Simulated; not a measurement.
# HfSnSe4: a closer look at a trial structure

This session takes a relaxed cell of HfSnSe4 and sets out to get its elastic tensor and repeat the electronic structure at other levels of theory.

Computed with an electronic-structure code (DFT PBE, scalar-relativistic, plane waves, PAW, unless a step names another level, unless a step's input says otherwise).

1 further run of the same task is left out (set aside as unsound or not needed). Runs told in other sessions of the task aren't counted.

### Step 1. The structure to begin with

It takes space group P2/m (No. 10, monoclinic). Conventional cell: a = 6.750 Å, b = 3.781 Å, c = 7.115 Å, α = 90.00°, β = 91.33°, γ = 90.00°. Around Hf (site symmetry 2/m) lie 6 Se at 2.69 to 2.72 Å. Around Sn (site symmetry 2/m) lie 6 Se at 2.73 to 2.81 Å. Around Se (site symmetry m) lie 2 Hf at 2.69 Å and 1 Sn at 2.81 Å. Around Se (site symmetry m) lie 1 Hf at 2.72 Å and 2 Sn at 2.73 Å.

As a file:

```cif
data_structure
_symmetry_space_group_name_H-M 'P2/m'
_symmetry_Int_Tables_number 10
_cell_length_a 6.7498
_cell_length_b 3.7814
_cell_length_c 7.1148
_cell_angle_alpha 90.000
_cell_angle_beta 91.329
_cell_angle_gamma 90.000
_cell_volume 181.55
loop_
_atom_site_label
_atom_site_type_symbol
_atom_site_symmetry_multiplicity
_atom_site_Wyckoff_symbol
_atom_site_fract_x
_atom_site_fract_y
_atom_site_fract_z
_atom_site_occupancy
Hf1 Hf 1 e 0.50000 0.50000 0.00000 1
Sn1 Sn 1 a 0.00000 0.00000 0.00000 1
Se1 Se 2 m 0.33740 0.00000 0.77603 1
Se2 Se 2 n 0.82267 0.50000 0.77717 1
```

The cell was relaxed beforehand at this level, from a generated guess; it is a trial structure. At a tolerance of 0.05 Å it has space group P2/m (No. 10); it has 30.26 Å³/atom, an uncorrected energy of -0.79 eV/atom over the elements and, on its mesh, gap none (metal).

### Step 2. Elastic constants, atoms relaxed

The input, input.yaml:

```yaml
crystal:
  lattice:
    - [6.7593606234, 0.0, -0.0059168755]
    - [0.0, 3.7869076616, 0.0]
    - [-0.1715170306, 0.0, 7.0468561241]
  atoms:
    - { symbol: Hf, position: [0.5, 0.5, 0.0] }
    - { symbol: Sn, position: [0.0, 0.0, 0.0] }
    - { symbol: Se, position: [0.3374578016, 0.0, 0.7744299235] }
    - { symbol: Se, position: [0.8209637734, 0.5, 0.7749877812] }
    - { symbol: Se, position: [0.1790362266, 0.5, 0.2250122188] }
    - { symbol: Se, position: [0.6625421984, 0.0, 0.2255700765] }
basis:
  ecutwfc: 420
kpoints:
  mp_grid: { grid: [6, 10, 6] }
hamiltonian:
  xc: pbe
scf:
  occupations: { method: fermi_dirac, width: 0.15 }
output:
  forces: true
  stress: true
  eigenvalues: true
elastic:
  mode: relaxed_ion
  amplitude: 0.005
  stencil: two_point
```

The run is started by

```sh
dft run input.yaml --threads 4 --pin off --max-ram 8192MiB --backend cpu --events-out ev --progress --plain --runs-dir out
```

The program printed:

```text
Warning: RAYON_NUM_THREADS=4 ignored (pool sized by the plan → 4); use --threads N
band count auto-derived: 68 (N_el = 104.0; filled up to band 52; 63 by the electrons, moments and atoms)
Engine: dft, aarch64-unknown-linux-gnu
Pseudopotentials: kind: paw
Pseudopotential: Hf, paw, valence charge 26, recommended cutoff 420 eV (normal), Hf.paw
Pseudopotential: Sn, paw, valence charge 14, recommended cutoff 420 eV (normal), Sn.paw
Pseudopotential: Se, paw, valence charge 16, recommended cutoff 420 eV (normal), Se.paw
Functional definition: PBE
  parameter kappa = 0.804
  parameter beta = 0.06672455060314922
  exchange = pbe_x(kappa = kappa, mu = beta*pi^2/3)
  correlation = pbe_c(beta = beta)
Crystal: 6 atoms, lattice volume = 180.375 Å³
Basis set: ecut = 420 eV, 3531 PW (Γ), exchange–correlation on 96×54×96 points (8 copies of the dense FFT grid, shifted against one another)
Bands: 68, of which v1, the nominal top of the filled ones, is band 52 counted from 1 (51 counted from 0)
Symmetry: 4 space group operations
Space group: P2/m (ITA 10), of the structure as read, at distance tolerance 5.7e-5 Å
k-points: 120 of 360
Non-local potential: Hf, projectors of the file, l = 0: 3, l = 1: 2, l = 2: 2, l = 3: 3
Non-local potential: Sn, projectors of the file, l = 0: 2, l = 1: 2, l = 2: 2, l = 3: 2
Non-local potential: Se, projectors of the file, l = 0: 2, l = 1: 2, l = 2: 3, l = 3: 1
PAW form: soft (Blöchl's): semilocal exchange-correlation on the pseudo side does not see the compensation charge
PAW one-centre angular grid: Hf, 590 points (default); XC on 64 Gauss nodes
PAW one-centre angular grid: Sn, 590 points (default); XC on 64 Gauss nodes
PAW one-centre angular grid: Se, 590 points (default); XC on 64 Gauss nodes
Initial density: superposition of atomic densities (neutral atoms: chi_scale 0, normalization atom), corrected by the library's trained network
Initial wavefunctions: pseudopotential atomic-orbital guess
Functional: x = pbe(κ = 0.804, μ = 0.2195149727645171), c = pbe(β = 0.06672455060314922)
SCF iter   1: F=—  HF=-43626.691648 eV  |F-HF|=—  |Δ(HF+E_count)|=         —  Δρ=2.24e-3  dr2=2.22e-2  ethr=1.77e-3  ⟨swp⟩=5.7  Hψ=29751  notcnv=0  defer=265
preconditioner: auto → LDOS  [metal: Δε(μ)=0.016 eV  Ē_g=15.170 eV  σ=0.150 eV  W_gap=0.03  n_scr=42 (ndim 8)  ℏωp=20.7 eV  f_vac=0.217  D(μ)=1.32/eV (n_scr^D=4)  β→1.0]
SCF iter   2: F=—  HF=-43626.700658 eV  |F-HF|=—  |Δ(HF+E_count)|=   9.01e-3  Δρ=2.64e-3  dr2=5.83e-2  ethr=2.13e-5  ⟨swp⟩=2.1  Hψ=13993  notcnv=0  defer=454
SCF iter   3: F=—  HF=-43626.689188 eV  |F-HF|=—  |Δ(HF+E_count)|=   1.15e-2  Δρ=5.02e-4  dr2=1.79e-3  ethr=2.13e-5  ⟨swp⟩=2.5  Hψ=11693  notcnv=0  defer=454
SCF iter   4: F=—  HF=-43626.688864 eV  |F-HF|=—  |Δ(HF+E_count)|=   3.24e-4  Δρ=1.81e-4  dr2=1.96e-4  ethr=1.72e-6  ⟨swp⟩=2.0  Hψ=10215  notcnv=0  defer=454
SCF iter   5: F=—  HF=-43626.688808 eV  |F-HF|=—  |Δ(HF+E_count)|=   5.53e-5  Δρ=3.00e-5  dr2=2.04e-6  ethr=1.89e-7  ⟨swp⟩=2.0  Hψ=10198  notcnv=0  defer=454
SCF iter   6: F=—  HF=-43626.688802 eV  |F-HF|=—  |Δ(HF+E_count)|=   6.36e-6  Δρ=8.08e-6  dr2=1.55e-7  ethr=1.96e-9  ⟨swp⟩=2.0  Hψ=11707  notcnv=0  defer=317
SCF iter   7: F=—  HF=-43626.688802 eV  |F-HF|=—  |Δ(HF+E_count)|=   3.97e-8  Δρ=2.77e-6  dr2=1.28e-8  ethr=1.49e-10  ⟨swp⟩=2.0  Hψ=13820  notcnv=0  defer=314
SCF iter   8: F=—  HF=-43626.688802 eV  |F-HF|=—  |Δ(HF+E_count)|=   5.85e-9  Δρ=8.16e-7  dr2=1.00e-9  ethr=1.23e-11  ⟨swp⟩=2.0  Hψ=13806  notcnv=0  defer=314
SCF iter   9: F=—  HF=-43626.688802 eV  |F-HF|=—  |Δ(HF+E_count)|=  7.28e-10  Δρ=2.36e-7  dr2=8.42e-11  ethr=9.62e-13 (applied; sched 1.00e-12)  ⟨swp⟩=2.0  Hψ=13815  notcnv=0  defer=317
SCF iter  10: F=—  HF=-43626.688802 eV  |F-HF|=—  |Δ(HF+E_count)|=  1.24e-10  Δρ=5.78e-8  dr2=4.03e-12  ethr=8.09e-14 (applied; sched 1.00e-12)  ⟨swp⟩=2.0  Hψ=12301  notcnv=0  defer=621
SCF iter  11: F=—  HF=-43626.688802 eV  |F-HF|=—  |Δ(HF+E_count)|=  7.28e-12  Δρ=1.46e-8  dr2=3.05e-13  ethr=3.88e-15 (applied; sched 1.00e-12)  ⟨swp⟩=2.0  Hψ=13433  notcnv=0  defer=621
SCF iter  12: F=-43626.688802 eV  HF=-43626.688802 eV  |F-HF|=7.28e-12  |Δ(HF+E_count)|=  1.46e-11  Δρ=4.37e-9  dr2=7.24e-14  ethr=1.00e-12  ⟨swp⟩=10.2  Hψ=37007  notcnv=0
SCF 1 converged in 12 iterations: F = -43626.688802 eV  dr2 = 7.24e-14
relax step   1: F+E_penalty+E_count = -43626.68880209 eV  Δ(F+E_penalty+E_count) = +0.000e0 eV  max|allowed force component| = 2.370e-4 eV/Å  Δτ_max = 0.0000 Å  (12 SCF iters, accepted)
[... from here on, the SCF cycles and remarks between the steps are left out ...]
relax step   2: F+E_penalty+E_count = -43626.68880208 eV  Δ(F+E_penalty+E_count) = +9.437e-9 eV  max|allowed force component| = 3.646e-4 eV/Å  Δτ_max = 0.0001 Å  (10 SCF iters, rejected (line search))
relax step   3: F+E_penalty+E_count = -43626.68880211 eV  Δ(F+E_penalty+E_count) = -1.501e-8 eV  max|allowed force component| = 1.638e-5 eV/Å  Δτ_max = 0.0000 Å  (7 SCF iters, accepted)
relax step   1: F+E_penalty+E_count = -43626.68743630 eV  Δ(F+E_penalty+E_count) = +0.000e0 eV  max|allowed force component| = 4.078e-2 eV/Å  Δτ_max = 0.0000 Å  (12 SCF iters, accepted)
relax step   2: F+E_penalty+E_count = -43626.68776826 eV  Δ(F+E_penalty+E_count) = -3.320e-4 eV  max|allowed force component| = 9.034e-3 eV/Å  Δτ_max = 0.0065 Å  (11 SCF iters, accepted)
relax step   3: F+E_penalty+E_count = -43626.68779532 eV  Δ(F+E_penalty+E_count) = -2.706e-5 eV  max|allowed force component| = 1.375e-3 eV/Å  Δτ_max = 0.0013 Å  (9 SCF iters, accepted)
relax step   4: F+E_penalty+E_count = -43626.68779629 eV  Δ(F+E_penalty+E_count) = -9.649e-7 eV  max|allowed force component| = 2.601e-4 eV/Å  Δτ_max = 0.0004 Å  (8 SCF iters, accepted)
relax step   5: F+E_penalty+E_count = -43626.68779631 eV  Δ(F+E_penalty+E_count) = -2.401e-8 eV  max|allowed force component| = 1.264e-4 eV/Å  Δτ_max = 0.0001 Å  (7 SCF iters, accepted)
relax step   6: F+E_penalty+E_count = -43626.68779631 eV  Δ(F+E_penalty+E_count) = -3.798e-9 eV  max|allowed force component| = 4.745e-6 eV/Å  Δτ_max = 0.0000 Å  (7 SCF iters, accepted)
relax step   1: F+E_penalty+E_count = -43626.68747550 eV  Δ(F+E_penalty+E_count) = +0.000e0 eV  max|allowed force component| = 3.944e-2 eV/Å  Δτ_max = 0.0000 Å  (13 SCF iters, accepted)
relax step   2: F+E_penalty+E_count = -43626.68782273 eV  Δ(F+E_penalty+E_count) = -3.472e-4 eV  max|allowed force component| = 3.072e-3 eV/Å  Δτ_max = 0.0052 Å  (11 SCF iters, accepted)
relax step   3: F+E_penalty+E_count = -43626.68782595 eV  Δ(F+E_penalty+E_count) = -3.226e-6 eV  max|allowed force component| = 6.156e-4 eV/Å  Δτ_max = 0.0007 Å  (9 SCF iters, accepted)
relax step   4: F+E_penalty+E_count = -43626.68782604 eV  Δ(F+E_penalty+E_count) = -8.536e-8 eV  max|allowed force component| = 4.956e-6 eV/Å  Δτ_max = 0.0001 Å  (8 SCF iters, accepted)
relax step   1: F+E_penalty+E_count = -43626.68734570 eV  Δ(F+E_penalty+E_count) = +0.000e0 eV  max|allowed force component| = 4.419e-2 eV/Å  Δτ_max = 0.0000 Å  (13 SCF iters, accepted)
relax step   2: F+E_penalty+E_count = -43626.68766864 eV  Δ(F+E_penalty+E_count) = -3.229e-4 eV  max|allowed force component| = 9.127e-3 eV/Å  Δτ_max = 0.0060 Å  (11 SCF iters, accepted)
relax step   3: F+E_penalty+E_count = -43626.68769024 eV  Δ(F+E_penalty+E_count) = -2.160e-5 eV  max|allowed force component| = 1.605e-3 eV/Å  Δτ_max = 0.0013 Å  (9 SCF iters, accepted)
relax step   4: F+E_penalty+E_count = -43626.68769129 eV  Δ(F+E_penalty+E_count) = -1.057e-6 eV  max|allowed force component| = 7.875e-4 eV/Å  Δτ_max = 0.0003 Å  (8 SCF iters, accepted)
relax step   5: F+E_penalty+E_count = -43626.68769150 eV  Δ(F+E_penalty+E_count) = -2.031e-7 eV  max|allowed force component| = 1.747e-5 eV/Å  Δτ_max = 0.0002 Å  (8 SCF iters, accepted)
relax step   1: F+E_penalty+E_count = -43626.68737097 eV  Δ(F+E_penalty+E_count) = +0.000e0 eV  max|allowed force component| = 4.306e-2 eV/Å  Δτ_max = 0.0000 Å  (13 SCF iters, accepted)
relax step   2: F+E_penalty+E_count = -43626.68770384 eV  Δ(F+E_penalty+E_count) = -3.329e-4 eV  max|allowed force component| = 2.580e-3 eV/Å  Δτ_max = 0.0048 Å  (10 SCF iters, accepted)
relax step   3: F+E_penalty+E_count = -43626.68770496 eV  Δ(F+E_penalty+E_count) = -1.123e-6 eV  max|allowed force component| = 2.715e-4 eV/Å  Δτ_max = 0.0004 Å  (8 SCF iters, accepted)
relax step   4: F+E_penalty+E_count = -43626.68770499 eV  Δ(F+E_penalty+E_count) = -2.584e-8 eV  max|allowed force component| = 1.962e-5 eV/Å  Δτ_max = 0.0000 Å  (7 SCF iters, accepted)
relax step   1: F+E_penalty+E_count = -43626.68769376 eV  Δ(F+E_penalty+E_count) = +0.000e0 eV  max|allowed force component| = 7.153e-2 eV/Å  Δτ_max = 0.0000 Å  (12 SCF iters, accepted)
relax step   2: F+E_penalty+E_count = -43626.68870870 eV  Δ(F+E_penalty+E_count) = -1.015e-3 eV  max|allowed force component| = 1.304e-2 eV/Å  Δτ_max = 0.0095 Å  (11 SCF iters, accepted)
relax step   3: F+E_penalty+E_count = -43626.68877087 eV  Δ(F+E_penalty+E_count) = -6.217e-5 eV  max|allowed force component| = 3.345e-4 eV/Å  Δτ_max = 0.0022 Å  (10 SCF iters, accepted)
relax step   4: F+E_penalty+E_count = -43626.68877090 eV  Δ(F+E_penalty+E_count) = -3.055e-8 eV  max|allowed force component| = 1.092e-4 eV/Å  Δτ_max = 0.0001 Å  (8 SCF iters, accepted)
relax step   5: F+E_penalty+E_count = -43626.68877091 eV  Δ(F+E_penalty+E_count) = -6.083e-9 eV  max|allowed force component| = 7.092e-6 eV/Å  Δτ_max = 0.0000 Å  (6 SCF iters, accepted)
relax step   1: F+E_penalty+E_count = -43626.68768821 eV  Δ(F+E_penalty+E_count) = +0.000e0 eV  max|allowed force component| = 7.124e-2 eV/Å  Δτ_max = 0.0000 Å  (13 SCF iters, accepted)
relax step   2: F+E_penalty+E_count = -43626.68876275 eV  Δ(F+E_penalty+E_count) = -1.075e-3 eV  max|allowed force component| = 1.515e-3 eV/Å  Δτ_max = 0.0078 Å  (11 SCF iters, accepted)
relax step   3: F+E_penalty+E_count = -43626.68876362 eV  Δ(F+E_penalty+E_count) = -8.676e-7 eV  max|allowed force component| = 8.361e-5 eV/Å  Δτ_max = 0.0003 Å  (8 SCF iters, accepted)
relax step   4: F+E_penalty+E_count = -43626.68876363 eV  Δ(F+E_penalty+E_count) = -3.056e-9 eV  max|allowed force component| = 9.173e-7 eV/Å  Δτ_max = 0.0000 Å  (6 SCF iters, accepted)
relax step   1: F+E_penalty+E_count = -43626.68825471 eV  Δ(F+E_penalty+E_count) = +0.000e0 eV  max|allowed force component| = 4.073e-2 eV/Å  Δτ_max = 0.0000 Å  (12 SCF iters, accepted)
relax step   2: F+E_penalty+E_count = -43626.68872502 eV  Δ(F+E_penalty+E_count) = -4.703e-4 eV  max|allowed force component| = 1.309e-2 eV/Å  Δτ_max = 0.0059 Å  (9 SCF iters, accepted)
relax step   3: F+E_penalty+E_count = -43626.68861050 eV  Δ(F+E_penalty+E_count) = +1.145e-4 eV  max|allowed force component| = 2.843e-2 eV/Å  Δτ_max = 0.0064 Å  (10 SCF iters, rejected (line search))
relax step   4: F+E_penalty+E_count = -43626.68879379 eV  Δ(F+E_penalty+E_count) = -6.877e-5 eV  max|allowed force component| = 1.596e-3 eV/Å  Δτ_max = 0.0032 Å  (10 SCF iters, accepted)
relax step   5: F+E_penalty+E_count = -43626.68879371 eV  Δ(F+E_penalty+E_count) = +8.382e-8 eV  max|allowed force component| = 1.914e-3 eV/Å  Δτ_max = 0.0010 Å  (8 SCF iters, rejected (line search))
relax step   6: F+E_penalty+E_count = -43626.68879478 eV  Δ(F+E_penalty+E_count) = -9.889e-7 eV  max|allowed force component| = 2.920e-5 eV/Å  Δτ_max = 0.0004 Å  (8 SCF iters, accepted)
relax step   1: F+E_penalty+E_count = -43626.68825471 eV  Δ(F+E_penalty+E_count) = +0.000e0 eV  max|allowed force component| = 4.073e-2 eV/Å  Δτ_max = 0.0000 Å  (12 SCF iters, accepted)
relax step   2: F+E_penalty+E_count = -43626.68879446 eV  Δ(F+E_penalty+E_count) = -5.397e-4 eV  max|allowed force component| = 1.033e-3 eV/Å  Δτ_max = 0.0079 Å  (10 SCF iters, accepted)
relax step   3: F+E_penalty+E_count = -43626.68879473 eV  Δ(F+E_penalty+E_count) = -2.704e-7 eV  max|allowed force component| = 6.057e-4 eV/Å  Δτ_max = 0.0003 Å  (8 SCF iters, accepted)
relax step   4: F+E_penalty+E_count = -43626.68879478 eV  Δ(F+E_penalty+E_count) = -5.036e-8 eV  max|allowed force component| = 4.335e-5 eV/Å  Δτ_max = 0.0001 Å  (7 SCF iters, accepted)
relax step   1: F+E_penalty+E_count = -43626.68833778 eV  Δ(F+E_penalty+E_count) = +0.000e0 eV  max|allowed force component| = 3.078e-2 eV/Å  Δτ_max = 0.0000 Å  (12 SCF iters, accepted)
relax step   2: F+E_penalty+E_count = -43626.68872972 eV  Δ(F+E_penalty+E_count) = -3.919e-4 eV  max|allowed force component| = 1.095e-2 eV/Å  Δτ_max = 0.0058 Å  (10 SCF iters, accepted)
relax step   3: F+E_penalty+E_count = -43626.68879506 eV  Δ(F+E_penalty+E_count) = -6.535e-5 eV  max|allowed force component| = 2.723e-3 eV/Å  Δτ_max = 0.0032 Å  (10 SCF iters, accepted)
relax step   4: F+E_penalty+E_count = -43626.68879648 eV  Δ(F+E_penalty+E_count) = -1.415e-6 eV  max|allowed force component| = 3.618e-4 eV/Å  Δτ_max = 0.0005 Å  (9 SCF iters, accepted)
relax step   5: F+E_penalty+E_count = -43626.68879651 eV  Δ(F+E_penalty+E_count) = -3.311e-8 eV  max|allowed force component| = 9.450e-5 eV/Å  Δτ_max = 0.0001 Å  (7 SCF iters, accepted)
relax step   6: F+E_penalty+E_count = -43626.68879651 eV  Δ(F+E_penalty+E_count) = -2.721e-9 eV  max|allowed force component| = 1.101e-6 eV/Å  Δτ_max = 0.0000 Å  (6 SCF iters, accepted)
iter 1 solved again at ethr=1.00e-12 eV; its pass at ethr=3.10e-3 eV (dr2=6.72e-11 eV) is discarded
SCF iter   1: F=—  HF=-43626.688807 eV  |F-HF|=—  |Δ(HF+E_count)|=         —  Δρ=3.58e-7  dr2=7.31e-11  ethr=1.00e-12  ⟨swp⟩=2.0  Hψ=31025  notcnv=0
SCF iter   2: F=—  HF=-43626.688797 eV  |F-HF|=—  |Δ(HF+E_count)|=   1.06e-5  Δρ=4.17e-7  dr2=2.62e-10  ethr=7.03e-14 (applied; sched 1.00e-12)  ⟨swp⟩=3.0  Hψ=20811  notcnv=0
SCF iter   3: F=—  HF=-43626.688797 eV  |F-HF|=—  |Δ(HF+E_count)|=  2.91e-11  Δρ=2.25e-7  dr2=2.46e-11  ethr=2.52e-13 (applied; sched 1.00e-12)  ⟨swp⟩=2.9  Hψ=13215  notcnv=0
SCF iter   4: F=—  HF=-43626.688797 eV  |F-HF|=—  |Δ(HF+E_count)|=  1.46e-11  Δρ=1.59e-7  dr2=1.54e-11  ethr=2.36e-14 (applied; sched 1.00e-12)  ⟨swp⟩=2.0  Hψ=8551  notcnv=0
SCF iter   5: F=—  HF=-43626.688797 eV  |F-HF|=—  |Δ(HF+E_count)|=  1.46e-11  Δρ=1.17e-7  dr2=7.81e-12  ethr=1.48e-14 (applied; sched 1.00e-12)  ⟨swp⟩=1.0  Hψ=8160  notcnv=0
SCF iter   6: F=—  HF=-43626.688797 eV  |F-HF|=—  |Δ(HF+E_count)|=  1.46e-11  Δρ=7.53e-8  dr2=3.24e-12  ethr=7.51e-15 (applied; sched 1.00e-12)  ⟨swp⟩=1.0  Hψ=8164  notcnv=0
SCF iter   7: F=—  HF=-43626.688797 eV  |F-HF|=—  |Δ(HF+E_count)|=    0.00e0  Δρ=3.30e-8  dr2=6.07e-13  ethr=3.11e-15 (applied; sched 1.00e-12)  ⟨swp⟩=2.0  Hψ=9488  notcnv=0
SCF iter   8: F=-43626.688797 eV  HF=-43626.688797 eV  |F-HF|=4.37e-11  |Δ(HF+E_count)|=  1.46e-11  Δρ=8.81e-9  dr2=4.38e-14  ethr=1.00e-12  ⟨swp⟩=3.0  Hψ=29193  notcnv=0
SCF 57 converged in 8 iterations: F = -43626.688797 eV  dr2 = 4.38e-14
Basis set: ecut = 420 eV, 3527 PW (Γ), exchange–correlation on 96×54×96 points (8 copies of the dense FFT grid, shifted against one another)
iter 1 solved again at ethr=3.66e-5 eV; its pass at ethr=3.10e-3 eV (dr2=3.81e-2 eV) is discarded
SCF iter   1: F=—  HF=-43626.704809 eV  |F-HF|=—  |Δ(HF+E_count)|=         —  Δρ=6.82e-3  dr2=3.81e-2  ethr=3.66e-5  ⟨swp⟩=2.2  Hψ=42102  notcnv=0
preconditioner: auto → LDOS  [metal: Δε(μ)=0.010 eV  Ē_g=15.174 eV  σ=0.150 eV  W_gap=0.02  n_scr=42 (ndim 8)  ℏωp=20.7 eV  f_vac=0.217  D(μ)=1.36/eV (n_scr^D=4)  β→1.0]
SCF iter   2: F=—  HF=-43626.690793 eV  |F-HF|=—  |Δ(HF+E_count)|=   1.40e-2  Δρ=1.86e-3  dr2=6.31e-3  ethr=3.66e-5  ⟨swp⟩=2.0  Hψ=15545  notcnv=0
Step cancelled. What follows is not a result of the run: it is the report of the last solve that finished, which converged after 8 SCF iterations.
Free energy (F): -43626.688797 eV
Harris-Foulkes:  -43626.688797 eV  (|F-HF|=4.37e-11)
Internal energy: -43626.578936 eV  (E = F + TS)
E sigma→0 (E₀):  -43626.633866 eV
Entropy (-TS):   -0.109861 eV (-18.310 meV/atom)
Fermi energy:    6.995511 eV
--- Per-component energies (eV) ---
  E_band       = -1998.374203
  E_kinetic    = 1078.774744
  E_local      = -21525.982477  (includes V_loc(G=0)·N_el)
  E_nonlocal   = -3659.004335
  E_hartree    = 10458.932146
  E_xc         = -1096.659864
  E_vxc        = -751.425382  (∫ρ·V_xc dr)
  E_paw        = -18711.119026  (= ΣΔE_a)
  E_vpaw       = 1941.401336  (= ΣTr[D̂ρ^β])
  E_aug_tail   = -0.002385  (compensation charges beyond the density's cutoff)
  E_ewald      = -10171.517738
  E_smearing   = -0.109861  (= −TS)
  E_closure    = 0.000000  (closes the sum)
  Σ components = -43626.688797   (vs F -43626.688797, Δ=0.00e0)
--- Forces (eV/Å), atoms counted from 1 ---
  atom   1  Hf     0.00000000     0.00000000     0.00000000
  atom   2  Sn     0.00000000     0.00000000     0.00000000
  atom   3  Se     0.00000113     0.00000000    -0.00000005
  atom   4  Se     0.00000106     0.00000000     0.00000070
  atom   5  Se    -0.00000106     0.00000000    -0.00000070
  atom   6  Se    -0.00000113     0.00000000     0.00000005
  max |Σ_I F_I| component: 0.00e0 eV/Å
--- Stress (GPa, compression-positive) ---
        0.000826       0.000000       0.002164
        0.000000       0.000815       0.000000
        0.002164       0.000000      -0.000515
  P = ⅓ Tr σ = 0.0004 GPa (0.004 kbar)
End of that report.
Error: SIGTERM received: cancelled by the caller after 2 completed SCF iterations
```

It took 25 min on 4 threads of Arm Neoverse V2, shared host.

It was stopped at the time limit.

[end of part 1 of 2]
